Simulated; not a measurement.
# LiInC3N3: from a guess to a relaxed structure

The task: take a trial cell of LiInC3N3 to zero force and stress.

Computed with an electronic-structure code (DFT PBE, scalar-relativistic, plane waves, PAW, unless a step's input says otherwise).

## (1) The starting structure

The structure is cubic, space group Fm-3m (No. 225). Conventional cell: a = 10.537 Å, b = 10.537 Å, c = 10.537 Å, α = 90.00°, β = 90.00°, γ = 90.00°. Around Li (site symmetry -43m) lie 12 N at 3.76 Å and 12 C at 3.78 Å. Around In (site symmetry m-3m) lie 6 C at 2.00 Å. In (site symmetry m-3m) has 6 N at 2.10 Å in its first shell of neighbours. C (site symmetry 4mm) is surrounded by 1 N at 1.17 Å and 1 In at 2.00 Å. N (site symmetry 4mm) is surrounded by 1 C at 1.17 Å.

Coordinates:

```cif
data_structure
_symmetry_space_group_name_H-M 'Fm-3m'
_symmetry_Int_Tables_number 225
_cell_length_a 10.5370
_cell_length_b 10.5370
_cell_length_c 10.5370
_cell_angle_alpha 90.000
_cell_angle_beta 90.000
_cell_angle_gamma 90.000
_cell_volume 1169.91
loop_
_atom_site_label
_atom_site_type_symbol
_atom_site_symmetry_multiplicity
_atom_site_Wyckoff_symbol
_atom_site_fract_x
_atom_site_fract_y
_atom_site_fract_z
_atom_site_occupancy
Li1 Li 8 c 0.25000 0.75000 0.75000 1
In1 In 4 a 0.00000 0.00000 0.00000 1
In2 In 4 b 0.50000 0.00000 0.00000 1
C1 C 24 e 0.18990 0.00000 0.00000 1
N1 N 24 e 0.30094 0.00000 0.00000 1
```

Recipe of the guess: cyanide-bridged rock-salt net of two metals, 2 guest cations a cell (Fm-3m, No. 225). Lengths come from tabulated atomic sizes and are only a guess.

## (2) The guess as it stands, on a coarse mesh

The input, input.yaml:

```yaml
crystal:
  lattice:
    - [0.0, 5.2685, 5.2685]
    - [5.2685, 0.0, 5.2685]
    - [5.2685, 5.2685, 0.0]
  atoms:
    - { symbol: Li, position: [0.25, 0.25, 0.25] }
    - { symbol: Li, position: [0.75, 0.75, 0.75] }
    - { symbol: In, position: [0.0, 0.0, 0.0] }
    - { symbol: In, position: [0.5, 0.5, 0.5] }
    - { symbol: C, position: [0.81009775, 0.18990225, 0.18990225] }
    - { symbol: C, position: [0.18990225, 0.81009775, 0.18990225] }
    - { symbol: C, position: [0.18990225, 0.18990225, 0.81009775] }
    - { symbol: C, position: [0.18990225, 0.81009775, 0.81009775] }
    - { symbol: C, position: [0.81009775, 0.18990225, 0.81009775] }
    - { symbol: C, position: [0.81009775, 0.81009775, 0.18990225] }
    - { symbol: "N", position: [0.69906045, 0.30093955, 0.30093955] }
    - { symbol: "N", position: [0.30093955, 0.69906045, 0.30093955] }
    - { symbol: "N", position: [0.30093955, 0.30093955, 0.69906045] }
    - { symbol: "N", position: [0.30093955, 0.69906045, 0.69906045] }
    - { symbol: "N", position: [0.69906045, 0.30093955, 0.69906045] }
    - { symbol: "N", position: [0.69906045, 0.69906045, 0.30093955] }
basis:
  ecutwfc: 420
kpoints:
  mp_grid: { grid: [4, 4, 4] }
hamiltonian:
  xc: pbe
scf:
  occupations: { method: gaussian, width: 0.1 }
  lower_state_search: "off"
output:
  forces: true
  stress: true
  eigenvalues: true
```

Command:

```bash
$ dft run input.yaml --threads 1 --pin off --max-ram 2560MiB --backend cpu --events-out ev --progress --plain --runs-dir out
```

The log of the run, cut to the lines that bear on the results:

```text
Warning: RAYON_NUM_THREADS=1 ignored (pool sized by the plan → 1); use --threads N
[...]
Pseudopotentials: kind: paw
Pseudopotential: Li, paw, valence charge 3, recommended cutoff 420 eV (normal), Li.paw
Pseudopotential: In, paw, valence charge 13, recommended cutoff 420 eV (normal), In.paw
Pseudopotential: C, paw, valence charge 4, recommended cutoff 420 eV (normal), C.paw
Pseudopotential: N, paw, valence charge 5, recommended cutoff 420 eV (normal), N.paw
Functional definition: PBE
[...]
Crystal: 16 atoms, lattice volume = 292.476 Å³
Basis set: ecut = 420 eV, 5769 PW (Γ), exchange–correlation on 100×100×100 points (8 copies of the dense FFT grid, shifted against one another)
[...]
Entropy (-TS):   -0.071059 eV (-4.441 meV/atom)
Fermi energy:    4.977891 eV
[...]
--- Forces (eV/Å), atoms counted from 1 ---
  atom   1  Li     0.00000000     0.00000000     0.00000000
  atom   2  Li     0.00000000     0.00000000    -0.00000000
  atom   3  In     0.00000000    -0.00000000     0.00000000
  atom   4  In    -0.00000000     0.00000000     0.00000000
  atom   5  C      4.96992203     0.00000000     0.00000000
  atom   6  C     -0.00000000     4.96992203    -0.00000000
  atom   7  C      0.00000000     0.00000000     4.96992203
  atom   8  C     -4.96992203    -0.00000000     0.00000000
[...]
--- Stress (GPa, compression-positive) ---
       17.765372       0.000000      -0.000000
        0.000000      17.765372      -0.000000
        0.000000       0.000000      17.765372
  P = ⅓ Tr σ = 17.7654 GPa (177.654 kbar)
--- Band table (eV; the first three rows and the last of 8) ---
[...]
```

Run time: 5.6 s. Hardware: 1 thread of Intel Xeon 6975P-C (Granite Rapids), shared host; peak memory 0.6 GiB.

Read-out: pressure 17.8 GPa, largest force 4.97 eV/Å, gap on this mesh none (metal). A guess like this is first relaxed loosely on the coarse mesh.

## (3) Spin check on a coarse mesh

The input, input.yaml:

```yaml
crystal:
  lattice:
    - [0.0, 5.2685, 5.2685]
    - [5.2685, 0.0, 5.2685]
    - [5.2685, 5.2685, 0.0]
  atoms:
    - { symbol: Li, position: [0.25, 0.25, 0.25] }
    - { symbol: Li, position: [0.75, 0.75, 0.75] }
    - { symbol: In, position: [0.0, 0.0, 0.0] }
    - { symbol: In, position: [0.5, 0.5, 0.5] }
    - { symbol: C, position: [0.81009775, 0.18990225, 0.18990225], spin: 1.0 }
    - { symbol: C, position: [0.18990225, 0.81009775, 0.18990225], spin: 1.0 }
    - { symbol: C, position: [0.18990225, 0.18990225, 0.81009775], spin: 1.0 }
    - { symbol: C, position: [0.18990225, 0.81009775, 0.81009775], spin: 1.0 }
    - { symbol: C, position: [0.81009775, 0.18990225, 0.81009775], spin: 1.0 }
    - { symbol: C, position: [0.81009775, 0.81009775, 0.18990225], spin: 1.0 }
    - { symbol: "N", position: [0.69906045, 0.30093955, 0.30093955], spin: 1.0 }
    - { symbol: "N", position: [0.30093955, 0.69906045, 0.30093955], spin: 1.0 }
    - { symbol: "N", position: [0.30093955, 0.30093955, 0.69906045], spin: 1.0 }
    - { symbol: "N", position: [0.30093955, 0.69906045, 0.69906045], spin: 1.0 }
    - { symbol: "N", position: [0.69906045, 0.30093955, 0.69906045], spin: 1.0 }
    - { symbol: "N", position: [0.69906045, 0.69906045, 0.30093955], spin: 1.0 }
basis:
  ecutwfc: 420
kpoints:
  mp_grid: { grid: [4, 4, 4] }
hamiltonian:
  xc: pbe
scf:
  occupations: { method: gaussian, width: 0.1 }
  lower_state_search: "off"
output:
  forces: true
  stress: true
  eigenvalues: true
  populations: true
magnetization:
  spin_polarized: true
```

Command:

```bash
$ dft run input.yaml --threads 1 --pin off --max-ram 2560MiB --backend cpu --events-out ev --progress --plain --runs-dir out
```

The log of the run:

```text
[... 56 lines left out ...]
SCF 1 converged in 19 iterations: F = -15400.141609 eV  dr2 = 1.32e-10
SCF converged after 19 iterations
Magnetization: 1.4148 μB (43.7074 up, 42.2926 down)
Absolute magnetization: 1.4222 μB (∫|ρ↑−ρ↓|, with the PAW one-centre terms)
Spin contamination: 0.0115 ħ² per cell (⟨S²⟩ above its minimum at these occupations)
Per-site moments (μB) at R_I (Å): [(0.2090897372140667, 1.5525925036612274), (0.2090897372140669, 1.5525925036612274), (0.013076090150941213, 0.825412503403125), (0.0054344089087113205, 0.865218734180625), (0.00399982716480679, 0.4826250124162501), (0.00399982716480679, 0.4826250124162501), (0.003999827164806784, 0.4826250124162501), (0.00399982716480675, 0.48262501241624955), (0.003999827164806777, 0.48262501241624955), (0.003999827164806741, 0.48262501241624955), (0.023669090699577434, 0.4826250124162501), (0.02366909069957745, 0.4826250124162501), (0.0236690906995774, 0.4826250124162501), (0.02366909069957734, 0.48262501241624955), (0.02366909069957741, 0.48262501241624955), (0.02366909069957734, 0.48262501241624955)]
Free energy (F): -15400.141609 eV
Harris-Foulkes:  -15400.141609 eV  (|F-HF|=2.53e-10)
Internal energy: -15400.104048 eV  (E = F + TS)
E sigma→0 (E₀):  -15400.122829 eV
Entropy (-TS):   -0.037560 eV (-2.348 meV/atom)
Fermi energy:    4.891353 eV
--- Per-component energies (eV) ---
  E_band       = -714.968313
  E_kinetic    = 1847.112548
  E_local      = -8119.079179  (includes V_loc(G=0)·N_el)
  E_nonlocal   = 1140.237939
  E_hartree    = 3122.534415
  E_xc         = -1086.009363
  E_vxc        = -1021.073749  (∫ρ·V_xc dr)
  E_paw        = -9725.991977  (= ΣΔE_a)
  E_vpaw       = -807.234647  (= ΣTr[D̂ρ^β])
  E_aug_tail   = 0.000744  (compensation charges beyond the density's cutoff)
  E_ewald      = -2578.909176
  E_smearing   = -0.037560  (= −TS)
  E_closure    = -0.000000  (closes the sum)
  Σ components = -15400.141609   (vs F -15400.141609, Δ=0.00e0)
--- Forces (eV/Å), atoms counted from 1 ---
  atom   1  Li     0.00000000    -0.00000000     0.00000000
  atom   2  Li     0.00000000    -0.00000000    -0.00000000
  atom   3  In     0.00000000    -0.00000000     0.00000000
  atom   4  In     0.00000000     0.00000000    -0.00000000
  atom   5  C      5.17766353     0.00000000     0.00000000
  atom   6  C     -0.00000000     5.17766353    -0.00000000
  atom   7  C     -0.00000000     0.00000000     5.17766353
  atom   8  C     -5.17766353    -0.00000000    -0.00000000
  atom   9  C      0.00000000    -5.17766353     0.00000000
  atom  10  C      0.00000000     0.00000000    -5.17766353
  atom  11  N     -1.06076439    -0.00000000     0.00000000
  atom  12  N      0.00000000    -1.06076439     0.00000000
  atom  13  N      0.00000000    -0.00000000    -1.06076439
  atom  14  N      1.06076439     0.00000000     0.00000000
  atom  15  N     -0.00000000     1.06076439     0.00000000
  atom  16  N      0.00000000    -0.00000000     1.06076439
  max |Σ_I F_I| component: 1.78e-15 eV/Å
--- Stress (GPa, compression-positive) ---
       17.716820      -0.000000      -0.000000
       -0.000000      17.716820       0.000000
       -0.000000       0.000000      17.716820
  P = ⅓ Tr σ = 17.7168 GPa (177.168 kbar)
--- Band table (eV; the first three rows and the last of 16) ---
  k-point 0 ↑: bands = ["-44.8433", "-44.8433", "-15.8812", "-15.6286", "-15.6286", "-15.5787", "-15.5787", "-15.5787", "-12.0559", "-12.0559", "-11.6838", "-11.6838", "-11.4166", "-11.4166", "-11.4166", "-10.9854", "-10.9854", "-10.9854", "-8.6430", "-6.5080", "-5.7655", "-5.7655", "-5.7655", "-3.1319", "-3.1319", "-3.1319", "-2.5777", "-2.5777", "-2.4264", "-2.4264", "-2.4264", "-1.6844", "-1.6844", "-1.6844", "-1.6450", "-1.6450", "-1.6450", "-1.0982", "-1.0982", "-1.0982", "1.3394", "1.3394", "3.8384", "4.8231", "4.8231", "4.8231", "5.1483", "5.8078", "5.8078", "5.8078", "6.7298", "6.7298", "6.7298", "7.2854", "7.2854", "7.2854", "8.1197", "8.1197", "8.1197", "8.2029", "8.4352", "8.4352", "8.4352", "9.2604", "9.2604"]
  k-point 1 ↑: bands = ["-44.8433", "-44.8433", "-15.8480", "-15.6329", "-15.6329", "-15.6170", "-15.5745", "-15.5745", "-12.0064", "-12.0064", "-11.7437", "-11.7437", "-11.4163", "-11.4163", "-11.4163", "-10.9856", "-10.9855", "-10.9855", "-8.4667", "-7.1051", "-5.5394", "-5.5394", "-5.1432", "-3.9196", "-3.9196", "-3.4770", "-2.3402", "-2.3402", "-2.2453", "-2.0221", "-2.0221", "-1.7471", "-1.7471", "-1.7398", "-1.5726", "-1.5631", "-1.5631", "-1.1868", "-1.0873", "-1.0873", "1.2085", "1.2085", "4.1351", "4.8164", "4.9945", "4.9945", "5.2918", "5.6737", "5.9284", "5.9284", "6.6181", "6.6181", "6.9203", "6.9894", "7.2938", "7.2938", "7.6046", "7.6046", "7.7145", "8.1241", "8.1241", "8.2358", "8.3841", "10.0757", "10.0757"]
  k-point 2 ↑: bands = ["-44.8433", "-44.8433", "-15.7970", "-15.6731", "-15.6368", "-15.6368", "-15.5709", "-15.5709", "-11.8899", "-11.8899", "-11.8705", "-11.8705", "-11.4160", "-11.4160", "-11.4160", "-10.9858", "-10.9857", "-10.9857", "-8.1335", "-7.6605", "-5.0743", "-5.0743", "-4.6546", "-4.6546", "-4.5344", "-3.9549", "-2.1216", "-2.1216", "-2.0922", "-2.0774", "-2.0774", "-1.8184", "-1.7118", "-1.7118", "-1.4926", "-1.4926", "-1.4009", "-1.3744", "-0.9459", "-0.9459", "1.0465", "1.0465", "4.7620", "4.8026", "4.9655", "5.2369", "5.2369", "5.7081", "5.9215", "5.9215", "6.6948", "6.6948", "6.9898", "7.0209", "7.1551", "7.1551", "7.1983", "7.4076", "7.4076", "7.6923", "7.6923", "7.9485", "8.5899", "10.8632", "11.4718"]
  k-point 7 ↓: bands = ["-44.7232", "-44.7232", "-15.7350", "-15.6579", "-15.5806", "-15.5315", "-15.5280", "-15.5280", "-11.9875", "-11.9791", "-11.7715", "-11.7675", "-11.4082", "-11.4082", "-11.4079", "-10.9690", "-10.9690", "-10.9688", "-7.9313", "-7.4745", "-5.5911", "-5.5911", "-4.8520", "-4.3829", "-3.5217", "-3.5217", "-2.1069", "-2.1069", "-2.0788", "-2.0168", "-1.7340", "-1.6829", "-1.6752", "-1.6752", "-1.6641", "-1.3957", "-1.3957", "-1.1774", "-1.0776", "-1.0776", "1.0527", "1.2101", "5.1768", "5.1768", "5.8429", "5.8530", "5.8530", "6.1114", "6.1939", "6.1939", "6.2539", "6.5371", "6.5371", "6.6098", "6.9647", "7.2411", "7.8577", "7.8577", "8.1155", "8.1155", "8.3463", "8.4951", "8.7526", "10.8180", "11.2436"]
--- Löwdin populations: 16 sites ---
  site symbol       q [e]    m [muB]
     0     Li      2.6122     0.3698
     1     Li      2.6122     0.3698
     2     In     12.2402     0.0247
     3     In     12.0083     0.0075
     4      C      4.0864     0.0397
     5      C      4.0864     0.0397
     6      C      4.0864     0.0397
     7      C      4.0864     0.0397
     8      C      4.0864     0.0397
     9      C      4.0864     0.0397
    10      N      5.2292     0.0589
    11      N      5.2292     0.0589
    12      N      5.2292     0.0589
    13      N      5.2292     0.0589
    14      N      5.2292     0.0589
    15      N      5.2292     0.0589
  spilling = 0.007370 (of n_electrons = 86.000000)
```

Run time: 21 s. Hardware: 1 thread of Intel Xeon 6975P-C (Granite Rapids), shared host; peak memory 0.76 GiB.

Per atom:

| atom | moment in the atom's sphere (μB) | Löwdin electrons |
| --- | --- | --- |
| Li1 | 0.21 | 2.61 |
| Li2 | 0.21 | 2.61 |
| In3 | 0.01 | 12.24 |
| In4 | 0.01 | 12.01 |
| C5 | 0.00 | 4.09 |
| C6 | 0.00 | 4.09 |
| C7 | 0.00 | 4.09 |
| C8 | 0.00 | 4.09 |
| C9 | 0.00 | 4.09 |
| C10 | 0.00 | 4.09 |
| N11 | 0.02 | 5.23 |
| N12 | 0.02 | 5.23 |
| N13 | 0.02 | 5.23 |
| N14 | 0.02 | 5.23 |
| N15 | 0.02 | 5.23 |
| N16 | 0.02 | 5.23 |

The Löwdin counts miss 0.63 of the 86 electrons, which the atomic orbitals do not span, so they are no charges.

The same cell is solved with trial moments on C and N. The largest site moment that stays is 0.21 μB and the cell's total 1.41 μB. The workflow keeps spin only above 0.25 μB on a site, so the next run goes without spin, although a moment survived, so a magnetic state may lie a little lower.

(Continued in part 2 of 4.)
